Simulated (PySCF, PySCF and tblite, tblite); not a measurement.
# C₄H₉FGe: a scan of ring puckering, part 4 of 4

PySCF and tblite. Atoms count from 0.

## Step 19: Couplings, coordinate held at -23.7: B3LYP/pcseg-1+pcJ-1

What the job is given:

```
{"job": {"kind": "j", "xc": "B3LYP", "basis": {"default": "pcseg-1", "H": "pcJ-1", "F": "pcJ-1"}, "nuclei": ["H", "F"], "every": 2, "pop": false}, "charge": 0, "multiplicity": 1}
C      2.373342     0.561039     0.094887
Ge     0.665197    -0.489688     0.127922
F      1.237652    -2.165296     0.445532
C     -0.838582    -0.423099    -1.220564
C     -1.666222     0.363380    -0.191806
C     -1.025700    -0.044605     1.144105
H      3.016843     0.180111    -0.691990
H      2.878633     0.456360     1.049953
H      2.155962     1.607528    -0.088238
H     -1.244489    -1.420017    -1.380338
H     -0.730289     0.065657    -2.184884
H     -2.731958     0.139702    -0.240397
H     -1.536950     1.433603    -0.352732
H     -1.055692     0.721245     1.914133
H     -1.474539    -0.953532     1.539557
```

What it wrote:

```text
coarse grid: 55688 points
cycle   1  E = -2334.3874152472  dE = -3.258e-01  |g| = 7.855e-01  |ddm| = 3.418e+00
cycle   2  E = -2334.1903041741  dE =  1.971e-01  |g| = 1.358e+00  |ddm| = 1.810e+00
cycle   3  E = -2334.5080702344  dE = -3.178e-01  |g| = 1.727e-01  |ddm| = 1.176e+00
cycle   4  E = -2334.5141974622  dE = -6.127e-03  |g| = 4.557e-02  |ddm| = 1.896e-01
cycle   5  E = -2334.5146170023  dE = -4.195e-04  |g| = 1.167e-02  |ddm| = 4.418e-02
cycle   6  E = -2334.5146502262  dE = -3.322e-05  |g| = 3.650e-03  |ddm| = 1.393e-02
cycle   7  E = -2334.5146536953  dE = -3.469e-06  |g| = 4.224e-04  |ddm| = 3.831e-03
final grid: 117824 points
cycle   8  E = -2334.5146235901  dE = -4.268e-08  |g| = 5.800e-04  |ddm| = 1.800e-03
cycle   9  E = -2334.5146234923  dE =  9.781e-08  |g| = 9.391e-04  |ddm| = 1.276e-03
cycle  10  E = -2334.5146236631  dE = -1.708e-07  |g| = 8.867e-05  |ddm| = 7.364e-04
cycle  11  E = -2334.5146236645  dE = -1.462e-09  |g| = 1.840e-05  |ddm| = 9.632e-05
cycle  12  E = -2334.5146236646  dE = -5.457e-11  |g| = 4.415e-06  |ddm| = 1.805e-05
converged SCF energy = -2334.5146236646

Indirect spin-spin couplings (Hz)
  i      j    bonds     total        FC       PSO       DSO        SD
  2 F    6 H    3     -1.437    -1.403     0.380    -0.127    -0.286
  2 F    7 H    3     -1.412    -1.386     0.380    -0.115    -0.291
  2 F    8 H    3     17.515    19.836    -0.053    -2.585     0.317
  2 F    9 H    3      0.608     0.413     0.666     0.190    -0.661
  2 F   10 H    3      2.671     3.348     0.845    -1.897     0.375
  2 F   11 H    4     10.743    12.342     0.169    -1.506    -0.263
  2 F   12 H    4     -2.841     0.117    -0.199    -2.565    -0.194
  2 F   13 H    3      2.677     3.345     0.841    -1.885     0.377
  2 F   14 H    3      0.588     0.383     0.666     0.202    -0.662
  6 H    7 H    2    -13.424   -13.793     2.375    -2.006         -
  6 H    8 H    2    -13.085   -13.426     2.417    -2.075         -
  6 H    9 H    4     -1.079    -0.166     0.419    -1.332         -
  6 H   11 H    5     -1.152    -0.276     0.712    -1.587         -
  6 H   12 H    5     -0.592     0.014     0.342    -0.948         -
  6 H   13 H    4     -1.540    -0.513     0.650    -1.677         -
  6 H   14 H    4     -1.000     0.502     0.717    -2.219         -
  7 H    8 H    2    -13.083   -13.426     2.416    -2.073         -
  7 H    9 H    4     -0.999     0.504     0.717    -2.221         -
  7 H   10 H    4     -1.537    -0.507     0.650    -1.679         -
  7 H   11 H    5     -1.154    -0.279     0.712    -1.588         -
  7 H   12 H    5     -0.594     0.014     0.342    -0.949         -
  7 H   14 H    4     -1.078    -0.165     0.418    -1.332         -
  8 H    9 H    4     -1.256    -0.124     0.651    -1.784         -
  8 H   11 H    5     -0.814    -0.263     0.559    -1.111         -
  8 H   12 H    5      0.328     0.012    -0.517     0.832         -
  8 H   14 H    4     -1.249    -0.117     0.651    -1.783         -
  9 H   10 H    2    -14.106   -14.519     2.094    -1.681         -
  9 H   11 H    3     11.403    10.884     0.100     0.419         -
  9 H   12 H    3     13.905    14.458     1.756    -2.309         -
  9 H   13 H    4     -2.016    -1.251     1.192    -1.957         -
  9 H   14 H    4      0.300    -0.151    -0.223     0.674         -
 10 H   11 H    3      1.110     1.235     0.989    -1.114         -
 10 H   12 H    3     10.307     9.730     0.068     0.509         -
 10 H   13 H    4      4.530     5.215     1.156    -1.841         -
 10 H   14 H    4     -2.015    -1.249     1.192    -1.958         -
 11 H   12 H    2    -12.511   -12.546     1.952    -1.917         -
 11 H   13 H    3      1.100     1.225     0.989    -1.113         -
 11 H   14 H    3     11.404    10.885     0.100     0.419         -
 12 H   13 H    3     10.285     9.709     0.068     0.508         -
 12 H   14 H    3     13.923    14.477     1.757    -2.310         -
 13 H   14 H    2    -14.036   -14.445     2.096    -1.687         -
```

It took 36 s on 1 thread of Arm Neoverse V1, shared host; peak memory 0.92 GiB.

Key values: HOMO -7.51 eV, LUMO 0.40 eV; dipole 2.72 D.

## Step 20: Couplings, coordinate held at 8.1: B3LYP/pcseg-1+pcJ-1

What the job is given:

```
{"job": {"kind": "j", "xc": "B3LYP", "basis": {"default": "pcseg-1", "H": "pcJ-1", "F": "pcJ-1"}, "nuclei": ["H", "F"], "every": 2, "pop": false}, "charge": 0, "multiplicity": 1}
C      2.492185     0.394213     0.125458
Ge     0.646529    -0.390679     0.107283
F      0.979726    -2.126960     0.408356
C     -0.807935    -0.199227    -1.276743
C     -1.839616     0.053624    -0.155747
C     -0.993674     0.183571     1.129751
H      3.087175    -0.076548    -0.650503
H      2.950265     0.202256     1.090373
H      2.443714     1.462935    -0.049663
H     -1.040486    -1.060716    -1.897024
H     -0.680875     0.662822    -1.927811
H     -2.518146    -0.793825    -0.073770
H     -2.435832     0.946017    -0.343335
H     -0.947490     1.206254     1.497454
H     -1.335892    -0.452274     1.941609
```

What it wrote:

```text
coarse grid: 55688 points
cycle   1  E = -2334.3862506326  dE = -3.363e-01  |g| = 7.874e-01  |ddm| = 3.450e+00
cycle   2  E = -2334.1863639690  dE =  1.999e-01  |g| = 1.363e+00  |ddm| = 1.801e+00
cycle   3  E = -2334.5079506737  dE = -3.216e-01  |g| = 1.717e-01  |ddm| = 1.164e+00
cycle   4  E = -2334.5140055875  dE = -6.055e-03  |g| = 4.442e-02  |ddm| = 1.862e-01
cycle   5  E = -2334.5144008395  dE = -3.953e-04  |g| = 1.120e-02  |ddm| = 4.191e-02
cycle   6  E = -2334.5144310924  dE = -3.025e-05  |g| = 3.654e-03  |ddm| = 1.346e-02
cycle   7  E = -2334.5144345301  dE = -3.438e-06  |g| = 3.835e-04  |ddm| = 3.771e-03
final grid: 117824 points
cycle   8  E = -2334.5144945423  dE = -5.734e-08  |g| = 5.791e-04  |ddm| = 1.977e-03
cycle   9  E = -2334.5144944398  dE =  1.026e-07  |g| = 9.523e-04  |ddm| = 1.274e-03
cycle  10  E = -2334.5144946155  dE = -1.757e-07  |g| = 8.314e-05  |ddm| = 7.351e-04
cycle  11  E = -2334.5144946168  dE = -1.353e-09  |g| = 1.557e-05  |ddm| = 9.464e-05
cycle  12  E = -2334.5144946169  dE = -4.911e-11  |g| = 5.340e-06  |ddm| = 1.711e-05
converged SCF energy = -2334.5144946169

Indirect spin-spin couplings (Hz)
  i      j    bonds     total        FC       PSO       DSO        SD
  2 F    6 H    3     -1.334    -1.342     0.367    -0.062    -0.297
  2 F    7 H    3     -1.348    -1.357     0.371    -0.067    -0.295
  2 F    8 H    3     18.152    20.380     0.013    -2.572     0.330
  2 F    9 H    3      1.625     1.510     0.515     0.053    -0.453
  2 F   10 H    3      9.068    10.634     0.676    -2.424     0.181
  2 F   12 H    4      4.564     5.899     0.793    -1.970    -0.158
  2 F   13 H    3      9.014    10.572     0.681    -2.422     0.184
  2 F   14 H    3      1.685     1.573     0.513     0.057    -0.457
  6 H    7 H    2    -13.552   -13.929     2.375    -1.999         -
  6 H    8 H    2    -12.953   -13.289     2.435    -2.099         -
  6 H    9 H    4     -0.706    -0.124     0.229    -0.811         -
  6 H   11 H    5     -1.053    -0.022     0.617    -1.649         -
  6 H   12 H    5     -0.936    -0.114     0.569    -1.390         -
  6 H   13 H    4     -1.539    -0.482     0.604    -1.661         -
  6 H   14 H    4     -1.033     0.308     0.701    -2.041         -
  7 H    8 H    2    -12.942   -13.278     2.435    -2.099         -
  7 H    9 H    4     -1.032     0.308     0.701    -2.041         -
  7 H   10 H    4     -1.541    -0.483     0.602    -1.660         -
  7 H   11 H    5     -1.056    -0.024     0.617    -1.649         -
  7 H   12 H    5     -0.934    -0.113     0.568    -1.389         -
  7 H   14 H    4     -0.706    -0.124     0.227    -0.809         -
  8 H    9 H    4     -0.826     0.075     0.551    -1.453         -
  8 H   10 H    4      0.232     0.139    -0.262     0.355         -
  8 H   11 H    5     -0.991    -0.063     0.623    -1.551         -
  8 H   12 H    5     -0.686    -0.333     0.187    -0.539         -
  8 H   13 H    4      0.229     0.140    -0.258     0.348         -
  8 H   14 H    4     -0.832     0.073     0.552    -1.457         -
  9 H   10 H    2    -15.681   -16.111     2.094    -1.664         -
  9 H   11 H    3     13.278    12.607    -0.124     0.795         -
  9 H   12 H    3      3.751     4.034     1.259    -1.542         -
  9 H   13 H    4     -2.826    -1.943     1.228    -2.112         -
  9 H   14 H    4      2.364     2.858     0.850    -1.344         -
 10 H   11 H    3      8.795     9.237     1.564    -2.006         -
 10 H   12 H    3     13.532    12.907    -0.046     0.671         -
 10 H   13 H    4      0.629     0.743     0.397    -0.511         -
 10 H   14 H    4     -2.833    -1.948     1.228    -2.113         -
 11 H   12 H    2    -13.148   -13.123     1.956    -1.981         -
 11 H   13 H    3      8.756     9.198     1.562    -2.004         -
 11 H   14 H    3     13.327    12.654    -0.125     0.798         -
 12 H   13 H    3     13.501    12.877    -0.046     0.670         -
 12 H   14 H    3      3.780     4.063     1.261    -1.544         -
 13 H   14 H    2    -15.725   -16.157     2.093    -1.661         -
```

Run time: 36 s. Hardware: 1 thread of Arm Neoverse V1, shared host; peak memory 0.92 GiB.

This run: HOMO -7.46 eV, LUMO 0.53 eV; dipole 2.71 D.

## Step 21: Couplings, coordinate held at 37.5: B3LYP/pcseg-1+pcJ-1

What the job is given:

```
{"job": {"kind": "j", "xc": "B3LYP", "basis": {"default": "pcseg-1", "H": "pcJ-1", "F": "pcJ-1"}, "nuclei": ["H", "F"], "every": 2, "pop": false}, "charge": 0, "multiplicity": 1}
C      2.592688     0.222524     0.152556
Ge     0.629985    -0.251325     0.089385
F      0.691648    -2.015851     0.368752
C     -0.852945     0.051276    -1.261904
C     -1.804652    -0.252716    -0.102263
C     -1.064232     0.419942     1.052821
H      3.112874    -0.331378    -0.622300
H      2.993117    -0.056781     1.121599
H      2.727047     1.286300    -0.004525
H     -0.981209    -0.570023    -2.144531
H     -0.895856     1.098608    -1.546754
H     -1.870845    -1.327083     0.063197
H     -2.814139     0.137339    -0.256585
H     -1.123277     1.502279     0.993207
H     -1.346687     0.087181     2.047412
```

What it wrote:

```text
coarse grid: 55688 points
cycle   1  E = -2334.3793736816  dE = -3.073e-01  |g| = 7.872e-01  |ddm| = 3.417e+00
cycle   2  E = -2334.1718198648  dE =  2.076e-01  |g| = 1.367e+00  |ddm| = 1.844e+00
cycle   3  E = -2334.5025773631  dE = -3.308e-01  |g| = 1.610e-01  |ddm| = 1.183e+00
cycle   4  E = -2334.5078306582  dE = -5.253e-03  |g| = 4.627e-02  |ddm| = 1.779e-01
cycle   5  E = -2334.5082602865  dE = -4.296e-04  |g| = 1.141e-02  |ddm| = 4.447e-02
cycle   6  E = -2334.5082923808  dE = -3.209e-05  |g| = 4.092e-03  |ddm| = 1.451e-02
cycle   7  E = -2334.5082967085  dE = -4.328e-06  |g| = 3.161e-04  |ddm| = 4.065e-03
final grid: 117824 points
cycle   8  E = -2334.5082548955  dE = -2.622e-08  |g| = 4.546e-04  |ddm| = 2.011e-03
cycle   9  E = -2334.5082548248  dE =  7.068e-08  |g| = 7.750e-04  |ddm| = 9.897e-04
cycle  10  E = -2334.5082549389  dE = -1.141e-07  |g| = 4.613e-05  |ddm| = 5.977e-04
cycle  11  E = -2334.5082549394  dE = -4.288e-10  |g| = 1.385e-05  |ddm| = 5.763e-05
converged SCF energy = -2334.5082549394

Indirect spin-spin couplings (Hz)
  i      j    bonds     total        FC       PSO       DSO        SD
  2 F    6 H    3     -1.738    -1.754     0.372    -0.002    -0.355
  2 F    7 H    3     -1.809    -1.787     0.340    -0.009    -0.354
  2 F    8 H    3     19.520    21.417     0.175    -2.521     0.449
  2 F    9 H    3     -0.600    -0.698     0.583    -0.248    -0.237
  2 F   10 H    3      6.747     8.757     0.723    -2.696    -0.037
  2 F   11 H    4      3.094     1.245    -0.084     1.836     0.095
  2 F   12 H    4     -1.090    -1.142     1.439    -1.389     0.002
  2 F   13 H    3      5.770     7.727     0.758    -2.643    -0.072
  2 F   14 H    3     -0.981    -1.054     0.594    -0.253    -0.268
  6 H    7 H    2    -13.378   -13.727     2.382    -2.034         -
  6 H    8 H    2    -12.770   -13.076     2.452    -2.146         -
  6 H    9 H    4     -0.491    -0.057     0.116    -0.549         -
  6 H   10 H    4     -0.451     0.172     0.264    -0.888         -
  6 H   11 H    5     -1.147     0.004     0.483    -1.634         -
  6 H   12 H    5     -0.969    -0.048     0.673    -1.593         -
  6 H   13 H    4     -1.697    -0.538     0.570    -1.728         -
  6 H   14 H    4     -1.333    -0.108     0.666    -1.891         -
  7 H    8 H    2    -12.920   -13.229     2.450    -2.141         -
  7 H    9 H    4     -1.320    -0.087     0.672    -1.905         -
  7 H   10 H    4     -1.678    -0.509     0.577    -1.746         -
  7 H   11 H    5     -1.160    -0.003     0.485    -1.642         -
  7 H   12 H    5     -1.067    -0.140     0.676    -1.604         -
  7 H   13 H    4     -0.458     0.174     0.267    -0.900         -
  7 H   14 H    4     -0.495    -0.038     0.133    -0.590         -
  8 H    9 H    4     -0.629     0.118     0.432    -1.178         -
  8 H   11 H    5     -1.378    -0.031     0.601    -1.948         -
  8 H   12 H    5     -1.728    -0.995     0.538    -1.271         -
  8 H   14 H    4     -0.638     0.112     0.433    -1.183         -
  9 H   10 H    2    -11.881   -12.248     2.132    -1.765         -
  9 H   11 H    3      6.982     6.464     0.170     0.348         -
  9 H   12 H    3      0.789     0.803     0.786    -0.800         -
  9 H   13 H    4     -1.061    -0.436     1.149    -1.774         -
  9 H   14 H    4      6.795     7.542     1.313    -2.059         -
 10 H   11 H    3     14.995    15.607     1.814    -2.426         -
 10 H   12 H    3      8.560     8.170     0.298     0.093         -
 10 H   13 H    4      0.855    -0.050    -0.724     1.630         -
 10 H   14 H    4     -0.975    -0.349     1.150    -1.776         -
 11 H   12 H    2    -12.133   -12.257     1.862    -1.738         -
 11 H   13 H    3     14.956    15.576     1.813    -2.433         -
 11 H   14 H    3      7.091     6.575     0.163     0.353         -
 12 H   13 H    3      8.475     8.099     0.311     0.064         -
 12 H   14 H    3      0.780     0.818     0.811    -0.849         -
 13 H   14 H    2    -11.169   -11.475     2.163    -1.858         -
```

It took 35 s on 1 thread of Arm Neoverse V1, shared host; peak memory 0.92 GiB.

In short: HOMO -7.36 eV, LUMO 0.25 eV; dipole 2.55 D.

## Step 22: The scan in numbers

What the job is given:

```
{"job": {"smiles": "[CH3][Ge]1([F])[CH2]C[CH2]1", "charge": 0, "mult": 1, "motion": "ring puckering", "what": "4-membered ring", "atoms": [1, 3, 4, 5], "ring": [1, 3, 4, 5], "study": "scan", "drives": [{"terms": [["t", [1, 3, 4, 5], 1]], "values": [-40, -32, -24, -16, -8, 0, 8, 16, 24, 32, 40]}], "seed": 284, "jobs": [{"kind": "nmr", "xc": "PBE0", "basis": "pcSseg-1", "every": 1}, {"kind": "j", "xc": "B3LYP", "basis": {"default": "pcseg-1", "H": "pcJ-1", "F": "pcJ-1"}, "nuclei": ["H", "F"], "every": 2}], "xc": "PBE0", "basis": "pcSseg-1", "kind": "scan"}, "charge": 0, "multiplicity": 1}
C      2.393287     0.539853     0.102908
Ge     0.662072    -0.471725     0.126170
F      1.204414    -2.157179     0.438812
C     -0.831588    -0.395933    -1.231374
C     -1.705966     0.323368    -0.188491
C     -1.020282    -0.016949     1.147018
H      3.030672     0.144271    -0.681516
H      2.891805     0.421280     1.059736
H      2.201834     1.591279    -0.079737
H     -1.204694    -1.394908    -1.449133
H     -0.717880     0.140157    -2.169514
H     -2.748722     0.008413    -0.221131
H     -1.673051     1.399905    -0.357445
H     -1.039930     0.785207     1.879552
H     -1.446383    -0.909048     1.602231
```

What it wrote:

```text
coordinate    xTB      DFT (kcal/mol)
   -37.70    2.911    3.620
   -30.90    0.895    1.166
   -23.70    0.050    0.200
   -16.20    0.000    0.000
    -8.20    0.310    0.319
    -0.10    0.561    0.536
     8.10    0.533    0.431
    16.10    0.388    0.256
    23.60    0.548    0.490
    30.80    1.473    1.668
    37.50    3.597    4.337
```

Shieldings (ppm) of atoms that vary much, hydrogens weighed ten times:

```csv
coordinate (°),DFT energy (kcal/mol),F2,Ge1,H12,C0,H9
-37.7,3.62,323.2,1214,30.39,184.1,29.41
-30.9,1.17,331.7,1188,30.15,182.2,29.20
-23.7,0.20,337.6,1171,29.95,180.3,29.04
-16.2,0.00,342.3,1163,29.78,179.2,28.92
-8.2,0.32,347.1,1159,29.67,178.3,28.89
-0.1,0.54,352.3,1156,29.62,177.8,28.95
8.1,0.43,358.6,1152,29.60,177.4,29.09
16.1,0.26,366.8,1150,29.57,177.1,29.25
23.6,0.49,376.1,1150,29.55,176.7,29.39
30.8,1.67,387.1,1158,29.50,176.2,29.51
37.5,4.34,395.8,1172,29.45,175.5,29.60
```


```csv
coordinate (°),H9–H12,H12–H14,H10–H11,H11–H13,F2–H10,F2–H13
-37.7,16.0,15.9,0.7,0.7,0.2,0.3
-23.7,13.9,13.9,1.1,1.1,2.7,2.7
-8.2,9.2,9.2,3.6,3.6,6.1,6.1
8.1,3.8,3.8,8.8,8.8,9.1,9.0
23.6,1.2,1.2,13.1,13.0,9.6,9.6
37.5,0.8,0.8,15.0,15.0,6.7,5.8
```

## Step 23: What came out

The summary covers parts 1 to 4.

| quantity | value |
| --- | --- |
| energy range along the scan | DFT 4.34, xTB 3.60 kcal/mol |
| range of σ(F2) | 323.2 to 395.8 ppm |

The coupling H9–H12 swings from 0.8 to 16.0 Hz along the coordinate. The DFT energy changes by 4.34 kcal/mol over the points computed, against kT of 0.59 kcal/mol at 298 K.
